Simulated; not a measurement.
# Silver, beta-Sn type under LDA: structure, energy and stiffness, part 2 of 2

The plan for silver in the beta-Sn type structure: relax it, solve it on a dense k-mesh, switch on spin-orbit coupling, then scale the cell to 7 volumes from 88 to 112 % of the relaxed one and try a fit of the equation of state. The k-meshes are 13×13×9 for the relaxation; 21×21×11 for the dense run; 13×13×7 for spin-orbit coupling; 14×14×8 for the volumes.

DFT, LDA (PW92), plane waves (420 eV) with PAW, scalar-relativistic.

## 3. Single point on a dense mesh

Contents of input.yaml:

```yaml
crystal:
  lattice:
    - [-1.5579871641, 1.8901412977, 1.3877850797]
    - [1.8901412977, -1.5579871641, 1.3877850797]
    - [3.2545364477, 3.2545364477, -0.7794441757]
  atoms:
    - { symbol: Ag, position: [0.0415862377, 0.9584137623, 1.0] }
    - { symbol: Ag, position: [0.7084137623, 0.2915862377, 0.5] }
hamiltonian:
  xc: lda
  pseudopotentials:
    kind: paw
    paw:
      Ag: "pseudopotentials/Ag.paw"
basis:
  ecutwfc: 420
  fft_grid_basis: typed
kpoints:
  mp_grid: { grid: [21, 21, 11], shift: [0, 0, 0] }
magnetization:
  spin_polarized: false
scf:
  occupations: { method: fermi_dirac, width: 0.1 }
```

The program printed, cut to the lines that bear on the results:

```text
Warning: <dir> the record states the generating functional pbe (its physics header spells it `PBE`), which answers neither for hamiltonian.xc's functional nor for the lda family's — results may be inconsistent (PPs are generated against a specific XC)
Warning: RAYON_NUM_THREADS=2 ignored (pool sized by the plan → 2); use --threads N
[...]
Pseudopotentials: kind: paw
Pseudopotential: Ag, paw, valence charge 19, recommended cutoff 420 eV (normal), <dir>
Functional definition: SPW92
[...]
Crystal: 2 atoms, lattice volume = 32.040 Å³
Basis set: ecut = 420 eV, 627 PW (Γ)
Bands: 23, of which v1, the nominal top of the filled ones, is band 19 counted from 1 (18 counted from 0)
Symmetry: 4 space group operations
Space group: C2/c (ITA 15), of the structure as read, at distance tolerance 3.2e-5 Å
k-points: 1276 of 4851
[...]
SCF iter   1: F=—  HF=-14916.316752 eV  |F-HF|=—  |Δ(HF+E_count)|=         —  Δρ=1.43e-2  dr2=5.41e-2  ethr=1.77e-3  ⟨swp⟩=4.4  Hψ=106702  notcnv=0
[...]
SCF iter   6: F=-14916.300582 eV  HF=-14916.300582 eV  |F-HF|=1.31e-9  |Δ(HF+E_count)|=   2.24e-8  Δρ=3.75e-6  dr2=3.45e-9  ethr=2.63e-10  ⟨swp⟩=2.0  Hψ=58708  notcnv=0
[...]
SCF converged after 6 iterations
Free energy (F): -14916.300582 eV
[...]
E sigma→0 (E₀):  -14916.290939 eV
Entropy (-TS):   -0.019285 eV (-9.643 meV/atom)
Fermi energy:    18.460222 eV
[...]
```

Run time: 6.5 s. Hardware: 2 threads of an x86-64 CPU, shared host; peak memory 0.89 GiB.

## 4. A two-component run at the same geometry

Changes to input.yaml since step 3:

```diff
@@ -11,3 +11,3 @@
   pseudopotentials:
-    kind: paw
+    kind: paw_fr
     paw:
@@ -18,5 +18,6 @@
 kpoints:
-  mp_grid: { grid: [21, 21, 11], shift: [0, 0, 0] }
+  mp_grid: { grid: [13, 13, 7], shift: [0, 0, 0] }
 magnetization:
-  spin_polarized: false
+  noncollinear: true
+  spin_orbit: true
 scf:
```

The program printed, cut to the lines that bear on the results:

```text
Warning: <dir> the record states the generating functional pbe (its physics header spells it `PBE`), which answers neither for hamiltonian.xc's functional nor for the lda family's — results may be inconsistent (PPs are generated against a specific XC)
Warning: RAYON_NUM_THREADS=2 ignored (pool sized by the plan → 2); use --threads N
[...]
Pseudopotentials: kind: paw_fr
Pseudopotential: Ag, paw_fr, valence charge 19, recommended cutoff 420 eV (normal), <dir>
[... 1 set-up line as earlier in the session ...]
[...]
non-collinear run that drives no moment, with spin-orbit: no starting moment large enough to seed its density (crystal.atoms[].spin), no starting occupations that ask for one, no magnetisation constraint and no magnetic field, so the semilocal B_xc is pinned to zero
Crystal: 2 atoms, lattice volume = 32.040 Å³
Basis set: ecut = 420 eV, 627 PW (Γ)
Bands: 46, of which v1, the nominal top of the filled ones, is band 38 counted from 1 (37 counted from 0)
Symmetry: 4 space group operations + 4 with time reversal
[...]
k-points: 322 of 1183
Projection manifold: j_resolved (fully-relativistic pseudo-atomic orbitals)
[...]
SCF iter   1: F=—  HF=-14921.691526 eV  |F-HF|=—  |Δ(HF+E_count)|=         —  Δρ=9.15e-2  dr2=2.75e0  dr2_m=0.00e0 (ungated)  ethr=3.10e-3  |M|=0.00e0 ∫|m|=0.00e0 μB  |m|>n=0.0e0 m-floor=0.0e0 τ_xc=0.0e0  β_m=0.30  ⟨swp⟩=7.7  Hψ=35326  notcnv=0  defer=188
[...]
spin=Noncollinear: Kerker preconditioning applied to the charge; magnetization (m_x, m_y, m_z) channels mix plain (no charge-response kernel on spin).
[...]
SCF iter   8: F=-14920.866974 eV  HF=-14920.866974 eV  |F-HF|=1.49e-9  |Δ(HF+E_count)|=   4.40e-8  Δρ=4.09e-6  dr2=5.28e-9  dr2_m=0.00e0 (ungated)  ethr=2.63e-10  |M|=0.00e0 ∫|m|=0.00e0 μB  |m|>n=0.0e0 m-floor=0.0e0 τ_xc=0.0e0  ⟨swp⟩=2.0  Hψ=14836  notcnv=0
[...]
SCF converged after 8 iterations
Magnetization: |M| = 0.0000 μB,  M = (+0.0000, +0.0000, +0.0000) μB
Absolute magnetization: 0.0000 μB (∫|m|)
  site 0: m = (+0.0000, +0.0000, +0.0000) μB, |m| = 0.0000 μB  (R = 1.16 Å)
  site 1: m = (+0.0000, +0.0000, +0.0000) μB, |m| = 0.0000 μB  (R = 1.16 Å)
Free energy (F): -14920.866974 eV
[...]
E sigma→0 (E₀):  -14920.859980 eV
Entropy (-TS):   -0.013988 eV (-6.994 meV/atom)
Fermi energy:    18.409981 eV
[...]
```

It took 11 s on 2 threads of an x86-64 CPU, shared host; peak memory 0.85 GiB.

Side by side:

|  | scalar-relativistic | with spin-orbit coupling |
| --- | --- | --- |
| k-mesh | 21×21×11 | 13×13×7 |
| gap on the mesh | none (levels filled in part) | none (levels filled in part) |

The meshes differ, so small differences between the columns need not come from spin-orbit coupling.

## 5. The cell scaled to 88 % of its volume

Contents of input.yaml:

```yaml
crystal:
  lattice:
    - [-1.4929941271, 1.8112921093, 1.3298921976]
    - [1.8112921093, -1.4929941271, 1.3298921976]
    - [3.1187701122, 3.1187701122, -0.7469288602]
  atoms:
    - { symbol: Ag, position: [0.0415862377, 0.9584137623, 1.0] }
    - { symbol: Ag, position: [0.7084137623, 0.2915862377, 0.5] }
hamiltonian:
  xc: lda
  pseudopotentials:
    kind: paw
    paw:
      Ag: "pseudopotentials/Ag.paw"
basis:
  ecutwfc: 420
  fft_grid_basis: typed
kpoints:
  mp_grid: { grid: [14, 14, 8], shift: [0, 0, 0] }
magnetization:
  spin_polarized: false
scf:
  occupations: { method: fermi_dirac, width: 0.1 }
  lower_state_search: "off"
output:
  stress: true
```

The program printed, cut to the lines that bear on the results:

```text
Warning: <dir> the record states the generating functional pbe (its physics header spells it `PBE`), which answers neither for hamiltonian.xc's functional nor for the lda family's — results may be inconsistent (PPs are generated against a specific XC)
Warning: RAYON_NUM_THREADS=2 ignored (pool sized by the plan → 2); use --threads N
[...]
[... 3 set-up lines as earlier in the session ...]
[...]
Crystal: 2 atoms, lattice volume = 28.195 Å³
Basis set: ecut = 420 eV, 549 PW (Γ)
Bands: 23, of which v1, the nominal top of the filled ones, is band 19 counted from 1 (18 counted from 0)
[... 1 set-up line as earlier in the session ...]
Space group: C2/c (ITA 15), of the structure as read, at distance tolerance 3.0e-5 Å
k-points: 429 of 1568
[...]
SCF iter   1: F=—  HF=-14916.039613 eV  |F-HF|=—  |Δ(HF+E_count)|=         —  Δρ=1.51e-2  dr2=5.08e-2  ethr=1.77e-3  ⟨swp⟩=4.2  Hψ=35933  notcnv=0
[...]
SCF iter   6: F=-14916.023619 eV  HF=-14916.023619 eV  |F-HF|=4.07e-9  |Δ(HF+E_count)|=   6.68e-9  Δρ=5.29e-6  dr2=6.39e-9  ethr=1.78e-10  ⟨swp⟩=1.7  Hψ=29838  notcnv=0
[...]
SCF converged after 6 iterations
Free energy (F): -14916.023619 eV
[...]
E sigma→0 (E₀):  -14916.012414 eV
Entropy (-TS):   -0.022409 eV (-11.205 meV/atom)
Fermi energy:    21.732645 eV
[...]
--- Stress (GPa, compression-positive) ---
       25.219913      -1.254439       0.304184
       -1.254439      25.219913       0.304184
        0.304184       0.304184      26.396785
  P = ⅓ Tr σ = 25.6122 GPa (256.122 kbar)
```

Wall time 2.4 s (2 threads of an x86-64 CPU, shared host); peak memory 0.5 GiB.

## 6. The cell scaled to 92 % of its volume

Changes to input.yaml since step 5:

```diff
@@ -2,5 +2,5 @@
   lattice:
-    - [-1.4929941271, 1.8112921093, 1.3298921976]
-    - [1.8112921093, -1.4929941271, 1.3298921976]
-    - [3.1187701122, 3.1187701122, -0.7469288602]
+    - [-1.5152809072, 1.8383303061, 1.3497442617]
+    - [1.8383303061, -1.5152809072, 1.3497442617]
+    - [3.1653257835, 3.1653257835, -0.758078696]
   atoms:
```

The program printed, cut to the lines that bear on the results:

```text
Warning: <dir> the record states the generating functional pbe (its physics header spells it `PBE`), which answers neither for hamiltonian.xc's functional nor for the lda family's — results may be inconsistent (PPs are generated against a specific XC)
Warning: RAYON_NUM_THREADS=2 ignored (pool sized by the plan → 2); use --threads N
[...]
[... 3 set-up lines as earlier in the session ...]
[...]
Crystal: 2 atoms, lattice volume = 29.477 Å³
Basis set: ecut = 420 eV, 573 PW (Γ)
Bands: 23, of which v1, the nominal top of the filled ones, is band 19 counted from 1 (18 counted from 0)
[... 1 set-up line as earlier in the session ...]
Space group: C2/c (ITA 15), of the structure as read, at distance tolerance 3.1e-5 Å
k-points: 429 of 1568
[...]
SCF iter   1: F=—  HF=-14916.199464 eV  |F-HF|=—  |Δ(HF+E_count)|=         —  Δρ=1.47e-2  dr2=5.07e-2  ethr=1.77e-3  ⟨swp⟩=4.4  Hψ=35948  notcnv=0
[...]
SCF iter   6: F=-14916.183806 eV  HF=-14916.183806 eV  |F-HF|=2.69e-9  |Δ(HF+E_count)|=   1.99e-8  Δρ=4.62e-6  dr2=5.10e-9  ethr=2.63e-10  ⟨swp⟩=3.9  Hψ=29425  notcnv=0
[...]
SCF converged after 6 iterations
Free energy (F): -14916.183806 eV
[...]
E sigma→0 (E₀):  -14916.172708 eV
Entropy (-TS):   -0.022196 eV (-11.098 meV/atom)
Fermi energy:    20.507511 eV
[...]
--- Stress (GPa, compression-positive) ---
       14.572272      -1.063031       0.257787
       -1.063031      14.572272       0.257787
        0.257787       0.257787      15.570365
  P = ⅓ Tr σ = 14.9050 GPa (149.050 kbar)
```

It took 2.5 s on 2 threads of an x86-64 CPU, shared host; peak memory 0.5 GiB.

## 7. The cell scaled to 96 % of its volume

Changes to input.yaml since step 6:

```diff
@@ -2,5 +2,5 @@
   lattice:
-    - [-1.5152809072, 1.8383303061, 1.3497442617]
-    - [1.8383303061, -1.5152809072, 1.3497442617]
-    - [3.1653257835, 3.1653257835, -0.758078696]
+    - [-1.5369307023, 1.8645957162, 1.369028928]
+    - [1.8645957162, -1.5369307023, 1.369028928]
+    - [3.2105508334, 3.2105508334, -0.768909855]
   atoms:
```

The program printed, cut to the lines that bear on the results:

```text
Warning: <dir> the record states the generating functional pbe (its physics header spells it `PBE`), which answers neither for hamiltonian.xc's functional nor for the lda family's — results may be inconsistent (PPs are generated against a specific XC)
Warning: RAYON_NUM_THREADS=2 ignored (pool sized by the plan → 2); use --threads N
[...]
[... 3 set-up lines as earlier in the session ...]
[...]
Crystal: 2 atoms, lattice volume = 30.759 Å³
Basis set: ecut = 420 eV, 591 PW (Γ)
Bands: 23, of which v1, the nominal top of the filled ones, is band 19 counted from 1 (18 counted from 0)
[... 2 set-up lines as earlier in the session ...]
k-points: 429 of 1568
[...]
SCF iter   1: F=—  HF=-14916.284104 eV  |F-HF|=—  |Δ(HF+E_count)|=         —  Δρ=1.43e-2  dr2=5.10e-2  ethr=1.77e-3  ⟨swp⟩=4.4  Hψ=35970  notcnv=0
[...]
SCF iter   6: F=-14916.268624 eV  HF=-14916.268624 eV  |F-HF|=1.92e-9  |Δ(HF+E_count)|=   2.98e-8  Δρ=4.23e-6  dr2=4.63e-9  ethr=2.63e-10  ⟨swp⟩=4.0  Hψ=31273  notcnv=0
[...]
SCF converged after 6 iterations
Free energy (F): -14916.268624 eV
[...]
E sigma→0 (E₀):  -14916.257719 eV
Entropy (-TS):   -0.021811 eV (-10.906 meV/atom)
Fermi energy:    19.391589 eV
[...]
--- Stress (GPa, compression-positive) ---
        6.377951      -0.896545       0.217490
       -0.896545       6.377951       0.217490
        0.217490       0.217490       7.220620
  P = ⅓ Tr σ = 6.6588 GPa (66.588 kbar)
```

Run time: 2.5 s. Hardware: 2 threads of an x86-64 CPU, shared host; peak memory 0.51 GiB.

## 8. The cell scaled to 100 % of its volume

Changes to input.yaml since step 7:

```diff
@@ -2,5 +2,5 @@
   lattice:
-    - [-1.5369307023, 1.8645957162, 1.369028928]
-    - [1.8645957162, -1.5369307023, 1.369028928]
-    - [3.2105508334, 3.2105508334, -0.768909855]
+    - [-1.5579871641, 1.8901412977, 1.3877850797]
+    - [1.8901412977, -1.5579871641, 1.3877850797]
+    - [3.2545364477, 3.2545364477, -0.7794441757]
   atoms:
```

The program printed, cut to the lines that bear on the results:

```text
Warning: <dir> the record states the generating functional pbe (its physics header spells it `PBE`), which answers neither for hamiltonian.xc's functional nor for the lda family's — results may be inconsistent (PPs are generated against a specific XC)
Warning: RAYON_NUM_THREADS=2 ignored (pool sized by the plan → 2); use --threads N
[...]
[... 3 set-up lines as earlier in the session ...]
[...]
Crystal: 2 atoms, lattice volume = 32.040 Å³
Basis set: ecut = 420 eV, 627 PW (Γ)
Bands: 23, of which v1, the nominal top of the filled ones, is band 19 counted from 1 (18 counted from 0)
[... 2 set-up lines as earlier in the session ...]
k-points: 429 of 1568
[...]
SCF iter   1: F=—  HF=-14916.310874 eV  |F-HF|=—  |Δ(HF+E_count)|=         —  Δρ=1.40e-2  dr2=5.18e-2  ethr=1.77e-3  ⟨swp⟩=4.4  Hψ=35910  notcnv=0
[...]
SCF iter   6: F=-14916.295387 eV  HF=-14916.295387 eV  |F-HF|=1.73e-9  |Δ(HF+E_count)|=   3.25e-8  Δρ=4.09e-6  dr2=4.60e-9  ethr=2.63e-10  ⟨swp⟩=4.0  Hψ=31767  notcnv=0
[...]
SCF converged after 6 iterations
Free energy (F): -14916.295387 eV
[...]
E sigma→0 (E₀):  -14916.284671 eV
Entropy (-TS):   -0.021431 eV (-10.715 meV/atom)
Fermi energy:    18.370791 eV
[...]
--- Stress (GPa, compression-positive) ---
        0.072486      -0.753396       0.182838
       -0.753396       0.072486       0.182838
        0.182838       0.182838       0.781435
  P = ⅓ Tr σ = 0.3088 GPa (3.088 kbar)
```

It took 2.6 s on 2 threads of an x86-64 CPU, shared host; peak memory 0.51 GiB.

## 9. The cell scaled to 104 % of its volume

Changes to input.yaml since step 8:

```diff
@@ -2,5 +2,5 @@
   lattice:
-    - [-1.5579871641, 1.8901412977, 1.3877850797]
-    - [1.8901412977, -1.5579871641, 1.3877850797]
-    - [3.2545364477, 3.2545364477, -0.7794441757]
+    - [-1.5784893464, 1.9150144303, 1.406047504]
+    - [1.9150144303, -1.5784893464, 1.406047504]
+    - [3.297364207, 3.297364207, -0.7897011964]
   atoms:
```

The program printed, cut to the lines that bear on the results:

```text
Warning: <dir> the record states the generating functional pbe (its physics header spells it `PBE`), which answers neither for hamiltonian.xc's functional nor for the lda family's — results may be inconsistent (PPs are generated against a specific XC)
Warning: RAYON_NUM_THREADS=2 ignored (pool sized by the plan → 2); use --threads N
[...]
[... 3 set-up lines as earlier in the session ...]
[...]
Crystal: 2 atoms, lattice volume = 33.322 Å³
Basis set: ecut = 420 eV, 651 PW (Γ)
Bands: 23, of which v1, the nominal top of the filled ones, is band 19 counted from 1 (18 counted from 0)
[... 2 set-up lines as earlier in the session ...]
k-points: 429 of 1568
[...]
SCF iter   1: F=—  HF=-14916.293206 eV  |F-HF|=—  |Δ(HF+E_count)|=         —  Δρ=1.38e-2  dr2=5.33e-2  ethr=1.77e-3  ⟨swp⟩=4.4  Hψ=35888  notcnv=0
[...]
SCF iter   6: F=-14916.277487 eV  HF=-14916.277487 eV  |F-HF|=1.43e-9  |Δ(HF+E_count)|=   3.85e-8  Δρ=3.92e-6  dr2=4.47e-9  ethr=2.63e-10  ⟨swp⟩=4.0  Hψ=31965  notcnv=0
[...]
SCF converged after 6 iterations
Free energy (F): -14916.277487 eV
[...]
E sigma→0 (E₀):  -14916.266929 eV
Entropy (-TS):   -0.021117 eV (-10.558 meV/atom)
Fermi energy:    17.433692 eV
[...]
--- Stress (GPa, compression-positive) ---
       -4.767827      -0.632766       0.153623
       -0.632766      -4.767827       0.153623
        0.153623       0.153623      -4.171682
  P = ⅓ Tr σ = -4.5691 GPa (-45.691 kbar)
```

Wall time 2.8 s (2 threads of an x86-64 CPU, shared host); peak memory 0.52 GiB.

## 10. The cell scaled to 108 % of its volume

Changes to input.yaml since step 9:

```diff
@@ -2,5 +2,5 @@
   lattice:
-    - [-1.5784893464, 1.9150144303, 1.406047504]
-    - [1.9150144303, -1.5784893464, 1.406047504]
-    - [3.297364207, 3.297364207, -0.7897011964]
+    - [-1.5984723455, 1.9392576929, 1.4238474632]
+    - [1.9392576929, -1.5984723455, 1.4238474632]
+    - [3.3391074259, 3.3391074259, -0.7996984754]
   atoms:
```

The program printed, cut to the lines that bear on the results:

```text
Warning: <dir> the record states the generating functional pbe (its physics header spells it `PBE`), which answers neither for hamiltonian.xc's functional nor for the lda family's — results may be inconsistent (PPs are generated against a specific XC)
Warning: RAYON_NUM_THREADS=2 ignored (pool sized by the plan → 2); use --threads N
[...]
[... 3 set-up lines as earlier in the session ...]
[...]
Crystal: 2 atoms, lattice volume = 34.604 Å³
Basis set: ecut = 420 eV, 701 PW (Γ)
Bands: 23, of which v1, the nominal top of the filled ones, is band 19 counted from 1 (18 counted from 0)
[... 1 set-up line as earlier in the session ...]
Space group: C2/c (ITA 15), of the structure as read, at distance tolerance 3.3e-5 Å
k-points: 429 of 1568
[...]
SCF iter   1: F=—  HF=-14916.241412 eV  |F-HF|=—  |Δ(HF+E_count)|=         —  Δρ=1.37e-2  dr2=5.51e-2  ethr=1.77e-3  ⟨swp⟩=4.5  Hψ=36047  notcnv=0
[...]
SCF iter   6: F=-14916.225352 eV  HF=-14916.225352 eV  |F-HF|=1.44e-9  |Δ(HF+E_count)|=   6.68e-8  Δρ=4.06e-6  dr2=5.38e-9  ethr=2.63e-10  ⟨swp⟩=4.0  Hψ=32434  notcnv=0
[...]
SCF converged after 6 iterations
Free energy (F): -14916.225352 eV
[...]
E sigma→0 (E₀):  -14916.214926 eV
Entropy (-TS):   -0.020851 eV (-10.426 meV/atom)
Fermi energy:    16.570533 eV
[...]
--- Stress (GPa, compression-positive) ---
       -8.465872      -0.531954       0.129228
       -0.531954      -8.465872       0.129228
        0.129228       0.129228      -7.964020
  P = ⅓ Tr σ = -8.2986 GPa (-82.986 kbar)
```

Run time: 3.1 s. Hardware: 2 threads of an x86-64 CPU, shared host; peak memory 0.53 GiB.

## 11. The cell scaled to 112 % of its volume

Changes to input.yaml since step 10:

```diff
@@ -2,5 +2,5 @@
   lattice:
-    - [-1.5984723455, 1.9392576929, 1.4238474632]
-    - [1.9392576929, -1.5984723455, 1.4238474632]
-    - [3.3391074259, 3.3391074259, -0.7996984754]
+    - [-1.6179678321, 1.962909508, 1.4412131682]
+    - [1.962909508, -1.6179678321, 1.4412131682]
+    - [3.3798322618, 3.3798322618, -0.809451857]
   atoms:
```

The program printed, cut to the lines that bear on the results:

```text
Warning: <dir> the record states the generating functional pbe (its physics header spells it `PBE`), which answers neither for hamiltonian.xc's functional nor for the lda family's — results may be inconsistent (PPs are generated against a specific XC)
Warning: RAYON_NUM_THREADS=2 ignored (pool sized by the plan → 2); use --threads N
[...]
[... 3 set-up lines as earlier in the session ...]
[...]
Crystal: 2 atoms, lattice volume = 35.885 Å³
Basis set: ecut = 420 eV, 701 PW (Γ)
Bands: 23, of which v1, the nominal top of the filled ones, is band 19 counted from 1 (18 counted from 0)
[... 2 set-up lines as earlier in the session ...]
k-points: 429 of 1568
[...]
SCF iter   1: F=—  HF=-14916.163694 eV  |F-HF|=—  |Δ(HF+E_count)|=         —  Δρ=1.36e-2  dr2=5.75e-2  ethr=1.77e-3  ⟨swp⟩=4.5  Hψ=36078  notcnv=0
[...]
SCF iter   6: F=-14916.147121 eV  HF=-14916.147121 eV  |F-HF|=1.85e-9  |Δ(HF+E_count)|=   8.38e-8  Δρ=4.49e-6  dr2=7.15e-9  ethr=2.63e-10  ⟨swp⟩=4.0  Hψ=32522  notcnv=0
[...]
SCF converged after 6 iterations
Free energy (F): -14916.147121 eV
[...]
E sigma→0 (E₀):  -14916.136820 eV
Entropy (-TS):   -0.020602 eV (-10.301 meV/atom)
Fermi energy:    15.772735 eV
[...]
--- Stress (GPa, compression-positive) ---
      -11.270203      -0.444753       0.108105
       -0.444753     -11.270203       0.108105
        0.108105       0.108105     -10.850027
  P = ⅓ Tr σ = -11.1301 GPa (-111.301 kbar)
```

Wall time 3.1 s (2 threads of an x86-64 CPU, shared host); peak memory 0.53 GiB.

## 12. Energy and pressure against volume

All volumes keep the relaxed shape and fractional coordinates.

| V (Å³/atom) | E − E₀ (meV/atom) | P from the stress (GPa) | P from the fit (GPa) |
| --- | --- | --- | --- |
| 14.098 | 136.2 | 25.61 | 25.64 |
| 14.739 | 56.0 | 14.90 | 14.92 |
| 15.379 | 13.5 | 6.66 | 6.68 |
| 16.020 | 0.0 | 0.31 | 0.33 |
| 16.661 | 8.9 | -4.57 | -4.54 |
| 17.302 | 34.9 | -8.30 | -8.28 |
| 17.943 | 73.9 | -11.13 | -11.13 |

A third-order Birch-Murnaghan fit gives V₀ = 16.059 Å³/atom, B₀ = 137 GPa and B₀′ = 5.6; it misses no point by more than 0.02 meV/atom.

## 13. What came out

The summary covers parts 1 to 2.

| quantity | value |
| --- | --- |
| space group (spins left aside) | P6_3/mmc (No. 194) |
| conventional cell | a = 2.815 Å, c = 4.668 Å (c/a = 1.658) |
| volume | 16.020 Å³/atom |
| shortest distance | 2.815 Å |
| gap on the mesh | none (levels filled in part) |
| relative to fcc | +9 meV/atom |
| V₀, B₀, B₀′ | 16.059 Å³/atom, 137 GPa, 5.6 |

In words: From the guessed start the volume shrank by 10.6 % in 30 steps. The cell has left its prototype: it ends as hcp. What follows belongs to that structure, not to the type named at the start. The mesh has less symmetry than the lattice, which may have let the distortion in. Against the reference form of silver (fcc, computed apart with the same settings) it stands 9 meV/atom higher. Levels at the Fermi energy are filled in part, as in a metal. The total energy of the spin-orbit run lies -2.3 eV/atom from the scalar one, but the two kinds of run don't share a zero of energy: only differences within one kind count. The fitted modulus is 137 GPa; letting shape and positions relax at each volume could only lower it.
